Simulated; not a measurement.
I need a single point from an input written key by key of CH7AlBNO, SMILES [BH2][Al]([NH2])[CH2]O. Use the Python package of the program (0.2.0). Use: PBE0, def2-SVP basis, multiplicity 1.

```xyz
12

B    -1.7110    1.1983    0.7283
Al   -0.4495   -0.0141   -0.2629
N    -0.5664   -0.1934   -2.1752
C     1.0034   -1.0110    0.7740
O     1.7536   -0.1453    1.4689
H    -1.6990    1.3755    1.8889
H    -2.5419    1.8477    0.1064
H     0.2900   -0.8079   -2.4463
H    -0.3220    0.7629   -2.5220
H     1.5347   -1.6555    0.1150
H     0.3919   -1.6807    1.5183
H     2.3932    0.2684    0.8406
```

The script, `deck.py`:
```python
"""Run CH7AlBNO from an input written out key by key."""

import dft
import numpy as np
import pandas as pd

DECK = """
crystal:
  periodic: [false, false, false]
  atoms:
    - { symbol: B, position_ang: [-1.711, 1.1983, 0.7283] }
    - { symbol: Al, position_ang: [-0.4495, -0.0141, -0.2629] }
    - { symbol: "N", position_ang: [-0.5664, -0.1934, -2.1752] }
    - { symbol: C, position_ang: [1.0034, -1.011, 0.774] }
    - { symbol: O, position_ang: [1.7536, -0.1453, 1.4689] }
    - { symbol: H, position_ang: [-1.699, 1.3755, 1.8889] }
    - { symbol: H, position_ang: [-2.5419, 1.8477, 0.1064] }
    - { symbol: H, position_ang: [0.29, -0.8079, -2.4463] }
    - { symbol: H, position_ang: [-0.322, 0.7629, -2.522] }
    - { symbol: H, position_ang: [1.5347, -1.6555, 0.115] }
    - { symbol: H, position_ang: [0.3919, -1.6807, 1.5183] }
    - { symbol: H, position_ang: [2.3932, 0.2684, 0.8406] }
basis:
  gaussian: { orbitals: def2-SVP }
hamiltonian:
  xc: pbe0
output:
  forces: true
"""

session = dft.Session.from_yaml(DECK)
report = session.plan(threads=1).execute().report

print("reference energy %16.6f eV" % report["reference_energy_ev"])
print("total energy     %16.6f eV" % report["free_energy_ev"])
print("occupied orbitals outside the frozen core (up, down):", report["n_occupied"], " frozen:", report["n_frozen"], " virtual:", report["n_virtual"])
symbols = ["B", "Al", "N", "C", "O", "H", "H", "H", "H", "H", "H", "H"]
field = report["mean_field"]
print("<S^2> =", round(abs(field["state"]["spin_squared"]), 4), " all-electron relativity setting:", field["relativity"])
print("passes:", field["passes"])
if "symmetry" in field:
    print("occupied orbitals by irrep:", field["symmetry"]["occupied"])

forces = np.array(report["forces_ev_ang"])
print("largest force", round(float(np.linalg.norm(forces, axis=1).max()), 4), "eV/A, rms", round(float(np.sqrt((forces ** 2).mean())), 4))
charges = report["charge_distribution"]
table = pd.DataFrame({"atom": symbols, "mulliken": charges["mulliken_charges_e"], "lowdin": charges["lowdin_charges_e"]})
print(table.round(3).to_string())
print("dipole (e A):", np.round(charges["dipole_moment_e_ang"], 4) + 0.0)
```

Output of `python deck.py`:
```text
reference energy    -11943.730818 eV
total energy        -11943.730818 eV
occupied orbitals outside the frozen core (up, down): [23, 23]  frozen: 0  virtual: [86, 86]
<S^2> = 0.0  all-electron relativity setting: none
passes: {'evaluations': 18, 'products': 13}
occupied orbitals by irrep: [{'A': 23}, {'A': 23}]
largest force 4.8599 eV/A, rms 1.4159
   atom  mulliken  lowdin
0     B    -0.171  -0.059
1    Al     0.585   0.164
2     N    -0.477  -0.075
3     C    -0.182  -0.152
4     O    -0.300   0.100
5     H     0.014  -0.013
6     H     0.005  -0.007
7     H     0.134   0.033
8     H     0.121   0.015
9     H     0.028  -0.038
10    H     0.056   0.019
11    H     0.188   0.012
dipole (e A): [ 0.3508  0.0888 -0.221 ]
```

Reading the output:
- Total energies depend on the basis set; only differences at equal settings carry meaning.
- The geometry is a force-field or estimated start, not a minimum of this method, and the basis set is short of its limit.
- The Löwdin charges here are taken after orthogonalising the functions within each atom; they differ from plain Löwdin charges, and their signs can be unphysical.
- Run time: 4.4 s on 1 thread of Arm Neoverse V2, on a shared host, peak memory 0.32 GiB.
